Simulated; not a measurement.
# An Al vacancy in chalcopyrite CuAlS2, 63 atoms, charge −3, part 2 of 3

PAW. Earlier steps stand in the parts before.

**4. Elastic band between the two sites**

Contents of in.yaml:

```yaml
crystal:
  lattice:
    - [10.509416, -0.000016, -0.000020]
    - [-0.000016, 10.509416, -0.000020]
    - [-0.000020, -0.000020, 10.460495]
  atoms:
    - { symbol: Cu, position: [0.000760, 0.000533, 0.000723] }
    - { symbol: Cu, position: [0.000529, 0.500573, 0.999962] }
    - { symbol: Cu, position: [0.500788, 0.999988, 0.001003] }
    - { symbol: Cu, position: [0.500487, 0.500416, 0.000599] }
    - { symbol: Cu, position: [0.001339, 0.251575, 0.251062] }
    - { symbol: Cu, position: [0.001456, 0.748438, 0.250541] }
    - { symbol: Cu, position: [0.507612, 0.254885, 0.253227] }
    - { symbol: Cu, position: [0.495356, 0.745320, 0.252534] }
    - { symbol: Cu, position: [0.252732, 0.000170, 0.750641] }
    - { symbol: Cu, position: [0.255999, 0.493529, 0.749370] }
    - { symbol: Cu, position: [0.749655, 0.998895, 0.750575] }
    - { symbol: Cu, position: [0.745107, 0.506173, 0.747990] }
    - { symbol: Cu, position: [0.255669, 0.254538, 0.506851] }
    - { symbol: Cu, position: [0.253395, 0.745864, 0.495584] }
    - { symbol: Cu, position: [0.747570, 0.255239, 0.495215] }
    - { symbol: Cu, position: [0.744183, 0.746064, 0.506494] }
    - { symbol: Al, position: [0.000009, 0.999535, 0.499761] }
    - { symbol: Al, position: [0.999757, 0.499709, 0.498769] }
    - { symbol: Al, position: [0.500130, 0.999639, 0.500153] }
    - { symbol: Al, position: [0.252014, 0.999551, 0.251419] }
    - { symbol: Al, position: [0.257338, 0.509647, 0.257538] }
    - { symbol: Al, position: [0.749484, 0.999458, 0.251003] }
    - { symbol: Al, position: [0.744456, 0.490027, 0.256596] }
    - { symbol: Al, position: [0.252021, 0.251712, 0.000662] }
    - { symbol: Al, position: [0.251445, 0.748525, 0.998507] }
    - { symbol: Al, position: [0.748798, 0.251039, 0.998729] }
    - { symbol: Al, position: [0.748392, 0.748070, 0.999585] }
    - { symbol: Al, position: [0.000709, 0.250622, 0.747857] }
    - { symbol: Al, position: [0.999692, 0.747999, 0.747594] }
    - { symbol: Al, position: [0.491089, 0.255401, 0.742210] }
    - { symbol: Al, position: [0.509520, 0.741603, 0.740707] }
    - { symbol: S, position: [0.127100, 0.124538, 0.125423] }
    - { symbol: S, position: [0.126631, 0.624135, 0.123102] }
    - { symbol: S, position: [0.627066, 0.123805, 0.124182] }
    - { symbol: S, position: [0.627840, 0.623385, 0.126238] }
    - { symbol: S, position: [0.124463, 0.123864, 0.624076] }
    - { symbol: S, position: [0.124983, 0.622977, 0.625524] }
    - { symbol: S, position: [0.623593, 0.124893, 0.625119] }
    - { symbol: S, position: [0.616800, 0.615701, 0.616910] }
    - { symbol: S, position: [0.373389, 0.375300, 0.127073] }
    - { symbol: S, position: [0.373744, 0.874719, 0.123986] }
    - { symbol: S, position: [0.874569, 0.374384, 0.122957] }
    - { symbol: S, position: [0.873661, 0.873905, 0.124720] }
    - { symbol: S, position: [0.375612, 0.125149, 0.374406] }
    - { symbol: S, position: [0.380887, 0.619438, 0.380813] }
    - { symbol: S, position: [0.875249, 0.123547, 0.375086] }
    - { symbol: S, position: [0.873669, 0.622926, 0.373921] }
    - { symbol: S, position: [0.126682, 0.376822, 0.374684] }
    - { symbol: S, position: [0.124843, 0.875821, 0.375095] }
    - { symbol: S, position: [0.620302, 0.381511, 0.380747] }
    - { symbol: S, position: [0.624245, 0.874570, 0.373658] }
    - { symbol: S, position: [0.124021, 0.373052, 0.875468] }
    - { symbol: S, position: [0.124278, 0.873013, 0.873641] }
    - { symbol: S, position: [0.623645, 0.371790, 0.873008] }
    - { symbol: S, position: [0.623536, 0.872448, 0.875250] }
    - { symbol: S, position: [0.382291, 0.381120, 0.620055] }
    - { symbol: S, position: [0.376878, 0.873376, 0.625029] }
    - { symbol: S, position: [0.875155, 0.374981, 0.625462] }
    - { symbol: S, position: [0.875525, 0.873851, 0.623418] }
    - { symbol: S, position: [0.375717, 0.125733, 0.876617] }
    - { symbol: S, position: [0.375896, 0.626848, 0.872927] }
    - { symbol: S, position: [0.875228, 0.125803, 0.873902] }
    - { symbol: S, position: [0.875181, 0.625669, 0.874622] }
  symmetry: { detect: false }
kpoints:
  mp_grid: { grid: [1, 1, 1], shift: [0.25, 0.25, 0.25] }
hamiltonian:
  xc: pbesol
total_charge: -3
scf:
  occupations: { method: fermi_dirac, width: 0.01 }
neb:
  images: 5
  f_tol: 0.06
  max_iterations: 90
  relax_end_points: true
  final_atoms:
    - { symbol: Cu, position: [0.000760, 0.000533, 0.000723] }
    - { symbol: Cu, position: [0.000529, 0.500573, 0.999962] }
    - { symbol: Cu, position: [0.500788, 0.999988, 0.001003] }
    - { symbol: Cu, position: [0.500487, 0.500416, 0.000599] }
    - { symbol: Cu, position: [0.001339, 0.251575, 0.251062] }
    - { symbol: Cu, position: [0.001456, 0.748438, 0.250541] }
    - { symbol: Cu, position: [0.507612, 0.254885, 0.253227] }
    - { symbol: Cu, position: [0.495356, 0.745320, 0.252534] }
    - { symbol: Cu, position: [0.252732, 0.000170, 0.750641] }
    - { symbol: Cu, position: [0.255999, 0.493529, 0.749370] }
    - { symbol: Cu, position: [0.749655, 0.998895, 0.750575] }
    - { symbol: Cu, position: [0.745107, 0.506173, 0.747990] }
    - { symbol: Cu, position: [0.255669, 0.254538, 0.506851] }
    - { symbol: Cu, position: [0.253395, 0.745864, 0.495584] }
    - { symbol: Cu, position: [0.747570, 0.255239, 0.495215] }
    - { symbol: Cu, position: [0.744183, 0.746064, 0.506494] }
    - { symbol: Al, position: [0.000009, 0.999535, 0.499761] }
    - { symbol: Al, position: [0.999757, 0.499709, 0.498769] }
    - { symbol: Al, position: [0.500130, 0.999639, 0.500153] }
    - { symbol: Al, position: [0.252014, 0.999551, 0.251419] }
    - { symbol: Al, position: [0.257338, 0.509647, 0.257538] }
    - { symbol: Al, position: [0.749484, 0.999458, 0.251003] }
    - { symbol: Al, position: [0.744456, 0.490027, 0.256596] }
    - { symbol: Al, position: [0.252021, 0.251712, 0.000662] }
    - { symbol: Al, position: [0.251445, 0.748525, 0.998507] }
    - { symbol: Al, position: [0.748798, 0.251039, 0.998729] }
    - { symbol: Al, position: [0.748392, 0.748070, 0.999585] }
    - { symbol: Al, position: [0.000709, 0.250622, 0.747857] }
    - { symbol: Al, position: [0.999692, 0.747999, 0.747594] }
    - { symbol: Al, position: [0.491089, 0.255401, 0.742210] }
    - { symbol: Al, position: [0.500000, 0.500000, 0.500000] }
    - { symbol: S, position: [0.127100, 0.124538, 0.125423] }
    - { symbol: S, position: [0.126631, 0.624135, 0.123102] }
    - { symbol: S, position: [0.627066, 0.123805, 0.124182] }
    - { symbol: S, position: [0.627840, 0.623385, 0.126238] }
    - { symbol: S, position: [0.124463, 0.123864, 0.624076] }
    - { symbol: S, position: [0.124983, 0.622977, 0.625524] }
    - { symbol: S, position: [0.623593, 0.124893, 0.625119] }
    - { symbol: S, position: [0.616800, 0.615701, 0.616910] }
    - { symbol: S, position: [0.373389, 0.375300, 0.127073] }
    - { symbol: S, position: [0.373744, 0.874719, 0.123986] }
    - { symbol: S, position: [0.874569, 0.374384, 0.122957] }
    - { symbol: S, position: [0.873661, 0.873905, 0.124720] }
    - { symbol: S, position: [0.375612, 0.125149, 0.374406] }
    - { symbol: S, position: [0.380887, 0.619438, 0.380813] }
    - { symbol: S, position: [0.875249, 0.123547, 0.375086] }
    - { symbol: S, position: [0.873669, 0.622926, 0.373921] }
    - { symbol: S, position: [0.126682, 0.376822, 0.374684] }
    - { symbol: S, position: [0.124843, 0.875821, 0.375095] }
    - { symbol: S, position: [0.620302, 0.381511, 0.380747] }
    - { symbol: S, position: [0.624245, 0.874570, 0.373658] }
    - { symbol: S, position: [0.124021, 0.373052, 0.875468] }
    - { symbol: S, position: [0.124278, 0.873013, 0.873641] }
    - { symbol: S, position: [0.623645, 0.371790, 0.873008] }
    - { symbol: S, position: [0.623536, 0.872448, 0.875250] }
    - { symbol: S, position: [0.382291, 0.381120, 0.620055] }
    - { symbol: S, position: [0.376878, 0.873376, 0.625029] }
    - { symbol: S, position: [0.875155, 0.374981, 0.625462] }
    - { symbol: S, position: [0.875525, 0.873851, 0.623418] }
    - { symbol: S, position: [0.375717, 0.125733, 0.876617] }
    - { symbol: S, position: [0.375896, 0.626848, 0.872927] }
    - { symbol: S, position: [0.875228, 0.125803, 0.873902] }
    - { symbol: S, position: [0.875181, 0.625669, 0.874622] }
```

On the command line:

```bash
$ dft run in.yaml --threads 8 --pin off --max-ram 118750MiB --runs-dir r --events-out ev --progress --plain --backend cuda --devices 0, --max-vram 170GiB
```

What it wrote:

```text
Pseudopotentials: kind: paw
Functional definition: PBEsol
  exchange = pbesol_x
  correlation = pbesol_c
parallel-image band execution: 3 concurrent image workers
NEB image 0
Crystal: 63 atoms, lattice volume = 1155.339 Å³
Basis set: ecut = 420 eV, 22639 PW (Γ), exchange–correlation on 144×144×144 points (8 copies of the dense FFT grid, shifted against one another)
Bands: 335, of which v1, the nominal top of the filled ones, is band 272 counted from 1 (271 counted from 0)
Symmetry: 1 space group operations
k-points: 1
Non-local potential: Cu, projectors of the file, l = 0: 3, l = 1: 2, l = 2: 3, l = 3: 1
Non-local potential: Al, projectors of the file, l = 0: 2, l = 1: 2, l = 2: 1
Non-local potential: S, projectors of the file, l = 0: 2, l = 1: 2, l = 2: 2
PAW form: soft (Blöchl's): semilocal exchange-correlation on the pseudo side does not see the compensation charge
PAW frozen core: Cu, regenerated for the run's functional, and the local potential with it (the file was generated under x = pbe(κ = 0.804, μ = 0.2195149727645171), c = pbe(β = 0.06672455060314922))
PAW frozen core: Al, regenerated for the run's functional, and the local potential with it (the file was generated under x = pbe(κ = 0.804, μ = 0.2195149727645171), c = pbe(β = 0.06672455060314922))
PAW frozen core: S, regenerated for the run's functional, and the local potential with it (the file was generated under x = pbe(κ = 0.804, μ = 0.2195149727645171), c = pbe(β = 0.06672455060314922))
PAW one-centre angular grid: Cu, 590 points (default); XC on 64 Gauss nodes
PAW one-centre angular grid: Al, 110 points (default); XC on 64 Gauss nodes
PAW one-centre angular grid: S, 110 points (default); XC on 64 Gauss nodes
Initial density: superposition of atomic densities (neutral atoms scaled as one to the charged cell's electrons: chi_scale 0, normalization atom), corrected by the library's trained network
Initial wavefunctions: pseudopotential atomic-orbital guess
Functional: x = pbesol(κ = 0.804, μ = 0.12345679012345678), c = pbesol(β = 0.046)
SCF iter   1: F=—  HF=-141641.084931 eV  |F-HF|=—  |Δ(HF+E_count)|=         —  Δρ=8.93e-2  dr2=7.10e1  ethr=1.77e-3  ⟨swp⟩=6.0  Hψ=1363  notcnv=0  defer=17
preconditioner: auto → Resta (q_TF=auto, 2.406 Å⁻¹)  ε∞=8.4  [insulator: Δε(μ)=1.369 eV  Ē_g=8.179 eV  σ=0.010 eV  W_gap=1.00  n_scr=256 (ndim 8)  ℏωp=22.3 eV  f_vac=0.003  D(μ)=0.00/eV (n_scr^D=0)  ε∞_Penn≈8.4]
SCF iter   2: F=—  HF=-141633.033871 eV  |F-HF|=—  |Δ(HF+E_count)|=    8.05e0  Δρ=1.35e-2  dr2=3.89e0  ethr=1.77e-3  ⟨swp⟩=2.0  Hψ=646  notcnv=0  defer=59
[... 7 lines of SCF cycles left out ...]
SCF iter  10: F=—  HF=-141631.872553 eV  |F-HF|=—  |Δ(HF+E_count)|=   5.52e-6  Δρ=7.75e-6  dr2=7.96e-7  ethr=4.28e-9  ⟨swp⟩=2.0  Hψ=541  notcnv=0  defer=59
SCF iter  11: F=-141631.872553 eV  HF=-141631.872553 eV  |F-HF|=3.33e-8  |Δ(HF+E_count)|=   3.42e-8  Δρ=1.95e-6  dr2=6.61e-8  ethr=1.84e-11  ⟨swp⟩=2.0  Hψ=1067  notcnv=0
SCF 1 converged in 11 iterations: F = -141631.872553 eV  dr2 = 6.61e-8
NSCF: frozen V_eff on 1 k-points
NEB image 6
[... 8 lines left out ...]
NSCF: frozen V_eff on 1 k-points
NEB end point (image 0): max|allowed force component| = 9.412e-3 eV/Å (the criterion of neb.relax_end_points is 1.200e-2)
NEB end point (image 6): max|allowed force component| = 1.487e0 eV/Å (the criterion of neb.relax_end_points is 1.200e-2)
NEB image 0, for its relaxation
[... 2 lines left out ...]
[... from here the SCF cycle lines were not kept, up to the last twenty ...]
[... 1 line left out ...]
NEB image 0
NSCF: frozen V_eff on 1 k-points
NEB end point (image 0): relaxed in 3 SCF iterations, 0.000000 eV lower, largest move of an atom 0.000 Å; not tested for a saddle point
NEB image 6, for its relaxation
[... 1 line left out ...]
NEB image 6, for its relaxation
[... 1 line left out ...]
NEB image 6, for its relaxation
[... 1 line left out ...]
NEB image 6, for its relaxation
[... 1 line left out ...]
NEB image 6, for its relaxation
NEB image 6, for its relaxation
[... 1 line left out ...]
NEB image 6
[... 18 lines left out ...]
SCF converged after 7 iterations
Free energy (F): -141630.825020 eV
Harris-Foulkes:  -141630.825020 eV  (|F-HF|=1.19e-8)
Internal energy: -141630.825020 eV  (E = F + TS)
E sigma→0 (E₀):  -141630.825020 eV
Fermi energy:    8.279135 eV
--- Per-component energies (eV) ---
  E_band       = -8103.405746
  E_kinetic    = 8651.562202
  E_local      = -105271.656292  (includes V_loc(G=0)·N_el)
  E_nonlocal   = 7458.496610
  E_hartree    = 46886.699180
  E_xc         = -5120.619372
  E_vxc        = -5118.759506  (∫ρ·V_xc dr)
  E_paw        = -51643.122664  (= ΣΔE_a)
  E_vpaw       = -7596.459522  (= ΣTr[D̂ρ^β])
  E_aug_tail   = 0.003921  (compensation charges beyond the density's cutoff)
  E_ewald      = -42597.757302
  E_core_change = 5.568698  (= ΣΔE_core)
  E_smearing   = -0.000000  (= −TS)
  E_closure    = 0.000000  (closes the sum)
  E_deformation_potential = -40.069865  (in the stress; not in F)
  Σ components = -141630.825020   (vs F -141630.825020, Δ=0.00e0)
--- Forces (eV/Å), atoms counted from 1 ---
  atom   1  Cu    -0.00111748     0.00064307    -0.00028643
  atom   2  Cu    -0.00004604    -0.00234034    -0.00274717
[... 5 atoms left out ...]
  atom   8  Cu     0.00260302     0.00378384    -0.00162041
[... 1 atom left out ...]
  atom  10  Cu     0.01003585    -0.00062865     0.00128885
[... 1 atom left out ...]
  atom  12  Cu     0.00106779    -0.00478599    -0.00536029
[... 1 atom left out ...]
  atom  14  Cu     0.00903842    -0.00260808     0.00440632
[... 1 atom left out ...]
  atom  16  Cu    -0.00326059    -0.00734201    -0.00403807
[... 6 atoms left out ...]
  atom  23  Al     0.00192304     0.00252920    -0.00250306
[... 7 atoms left out ...]
  atom  31  Al     0.00223397    -0.01083925    -0.01668327
[... 7 atoms left out ...]
  atom  39  S     -0.00080399     0.00650132     0.00447582
[... 5 atoms left out ...]
  atom  45  S     -0.00012252    -0.00031128     0.01190064
[... 4 atoms left out ...]
  atom  50  S     -0.00114181    -0.00138732     0.00356639
[... 5 atoms left out ...]
  atom  56  S      0.00068016     0.00878961     0.00443356
[... 7 atoms left out ...]
  max |Σ_I F_I| component: 6.05e-6 eV/Å
--- Band table (eV) ---
[... 1 line left out ...]
--- NEB band (7 images, 11 band iterations, 948 SCF iterations, 58 more in tests of the images' electronic states and relaxations of end points) ---
  forward barrier  = 1.047533 eV
  backward barrier = 1.047623 eV
  lagrangian_above_aufbau_ev (what the smearing adds, to first order; not taken off the barriers): saddle image -0.000000 eV, end points -0.000000 and -0.000000 eV
  climbing image's point = a first-order saddle point (lowest curvatures found: -0.45 and 1.07 eV/Å²)
  energies are F+E_penalty+E_count in eV, relative to image 0
  image     s (Å)  Δ vs image 0  max|band force component| (eV/Å)
      0    0.0000      0.000000                                 —
      1    0.7000      0.468344                          1.487e-2
      2    1.4003      1.018177                          3.818e-2
      3    2.1008      1.023694                          3.225e-2
  *   4    2.8014      1.047533                          1.769e-2
      5    3.6057      0.630782                          1.254e-2
      6    4.4098     -0.000090                                 —
  saddle-point geometry (image 4):
  cell:  # Å, volume = 1155.3389 Å³
    - [10.509416, -1.6e-5, -2.0e-5]
    - [-1.6e-5, 10.509416, -2.0e-5]
    - [-2.0e-5, -2.0e-5, 10.460495]
  atoms:
    - { symbol: Cu, position: [0.0009849667215078217, -0.0012193307138866113, 0.000573539296030564] }
    - { symbol: Cu, position: [0.003358078095843356, 0.5029877048806163, 1.0015746653533963] }
[... 5 atoms left out ...]
    - { symbol: Cu, position: [0.5024527336338164, 0.7501652105456414, 0.25062420170636235] }
[... 3 atoms left out ...]
    - { symbol: Cu, position: [0.7498178896863428, 0.49764885873446857, 0.7523993790568851] }
[... 1 atom left out ...]
    - { symbol: Cu, position: [0.25341027320362663, 0.7517948483061124, 0.5051007546065793] }
[... 1 atom left out ...]
    - { symbol: Cu, position: [0.7480871482578374, 0.7502333769852844, 0.4984786458996334] }
[... 6 atoms left out ...]
    - { symbol: Al, position: [0.7429282777002559, 0.49180904364707784, 0.25384988803307657] }
[... 15 atoms left out ...]
    - { symbol: S, position: [0.6354045074925904, 0.630027986596402, 0.6323934976539405] }
[... 5 atoms left out ...]
    - { symbol: S, position: [0.3775142079190933, 0.624870226487457, 0.3781655453768601] }
[... 4 atoms left out ...]
    - { symbol: S, position: [0.6198495279375467, 0.38433956560188454, 0.38155560196613053] }
[... 5 atoms left out ...]
    - { symbol: S, position: [0.37717946969191996, 0.37804599361053765, 0.6228270344646988] }
[... 7 atoms left out; the next input holds them all, rounded ...]
```

Run time: 37 s. Hardware: 1 × NVIDIA GB200 with 8 threads of Arm Neoverse-V2, shared host; peak host memory 2.7 GiB.

The converged band, image by image:

| image | path (Å) | energy (eV) | Al31: x | y | z (Å) |
| --- | --- | --- | --- | --- | --- |
| 0 | 0.00 | 0.000 | 5.355 | 7.794 | 7.748 |
| 1 | 0.70 | 0.468 | 5.053 | 7.452 | 7.414 |
| 2 | 1.40 | 1.018 | 4.685 | 7.046 | 7.002 |
| 3 | 2.10 | 1.024 | 4.543 | 6.630 | 6.592 |
| 4 | 2.80 | 1.048 | 4.604 | 6.217 | 6.195 |
| 5 | 3.61 | 0.631 | 4.998 | 5.742 | 5.721 |
| 6 | 4.41 | 0.000 | 5.362 | 5.326 | 5.309 |

At the highest image the nearest atoms to Al31 are S39 at 2.15 Å, S45 at 2.35 Å, S56 at 2.36 Å, Cu10 at 2.70 Å, Cu14 at 2.73 Å.

The barrier read from these images is 1.05 eV, at the single k point (¼, ¼, ¼) in a cell of 63 atoms.

(Part 2 of 3 ends here.)
